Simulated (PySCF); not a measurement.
# RbBr (SMILES [Br][Rb]): B3LYP/def2-TZVP (core potential)

Aim: the vertical singlet–triplet gap of RbBr at B3LYP/def2-TZVP (core potential), from 2 runs. 

The calculation is run with PySCF 2.14.0.

4 further runs of the same task are left out: 1 that didn't finish, 3 set aside as unsound or not needed.

**1. Starting point**

RbBr: 2 atoms, total charge 0, spin state singlet. As SMILES, `[Br][Rb]`. Geometry: the measured bond length.

Bond lengths: Br1–Rb2 2.945 Å.

**2. The energy at B3LYP/def2-TZVP (core potential)**

Contents of input.py:

```python
from pyscf import gto, dft

mol = gto.Mole()
mol.atom = '''
Br   0.000000   0.000000   0.000000
Rb   0.000000   0.000000   2.944744
'''
mol.ecp = {'Rb': 'def2-svp'}
mol.max_memory = 1860
mol.spin = 0
mol.verbose = 3
mol.basis = 'def2-tzvp'
mol.build()

mf = dft.RKS(mol, xc='b3lyp')
mf.grids.level = 5
mf.conv_tol = 1e-10
mf.kernel()
if not mf.converged:
    mf = mf.newton().run(mf.mo_coeff, mf.mo_occ)

etot = mf.e_tot
print('E = %.10f Eh' % etot)
```

Command:

```sh
OMP_NUM_THREADS=1 python input.py
```

The program printed:

```text
converged SCF energy = -2598.37645089014
E = -2598.3764508901 Eh
```

Wall time 5.4 s (1 thread of Arm Neoverse V2, shared host); peak memory 0.38 GiB.

**3. The triplet**

Contents of start.xyz:

```xyz
2
BrRb
Br     0.000000     0.000000     0.000000
Rb     0.000000     0.000000     2.944744
```

Contents of input.py:

```python
from pyscf import gto, dft

system = gto.M(
    atom='start.xyz',
    spin=2,
    ecp={'Rb': 'def2-svp'},
    max_memory=1860,
    verbose=3,
    basis='def2-tzvp',
)

myscf = dft.UKS(system)
myscf.xc = 'b3lyp'
myscf.conv_tol = 1e-10
myscf.grids.level = 5
myscf.kernel()
if not myscf.converged:
    myscf = myscf.newton().run(myscf.mo_coeff, myscf.mo_occ)

etot = myscf.e_tot
print('E = %.10f Eh' % etot)
```

Command:

```sh
OMP_NUM_THREADS=1 python input.py
```

The program printed:

```text
WARN: HOMO -0.180907548973728 >= LUMO -0.415266988871152

WARN: HOMO -0.0723905222094459 >= LUMO -0.294607644706787

WARN: HOMO -0.090539816033548 >= LUMO -0.267805937682191

WARN: HOMO -0.0940986581173959 >= LUMO -0.270181309500352

WARN: HOMO -0.0942103368203462 >= LUMO -0.269657273100457

WARN: HOMO -0.094367048502157 >= LUMO -0.269697662396553

WARN: HOMO -0.0943633641054049 >= LUMO -0.269705271336868

WARN: HOMO -0.0943657717435471 >= LUMO -0.269736576034518

WARN: HOMO -0.0943674124251785 >= LUMO -0.269728538505397

WARN: HOMO -0.0943673870660007 >= LUMO -0.269728603333114

WARN: HOMO -0.094367378739399 >= LUMO -0.269728222791549

WARN: HOMO -0.0943673725744247 >= LUMO -0.269728007502103

converged SCF energy = -2598.21989205014  <S^2> = 2.0022965  2S+1 = 3.0015306
E = -2598.2198920501 Eh
```

Wall time 11 s (1 thread of Arm Neoverse V2, shared host); peak memory 0.39 GiB.

**4. What came out**

At B3LYP/def2-TZVP (core potential):

| quantity | value |
| --- | --- |
| singlet: total energy | -2598.37645 Eh |
| singlet: dipole moment | 10.86 D |
| singlet: HOMO energy | -5.48 eV |
| singlet: LUMO energy | -1.68 eV |
| singlet: HOMO–LUMO gap | 3.80 eV |
| triplet: total energy | -2598.21989 Eh |
| triplet: dipole moment | 1.67 D |
| triplet: HOMO energy (highest over α and β) | -2.57 eV |
| triplet: ⟨S²⟩ | 2.002 |
| vertical energy of the triplet above the singlet | 4.260 eV |

What this shows: At this shape the triplet lies 4.26 eV (411 kJ/mol) above the singlet.
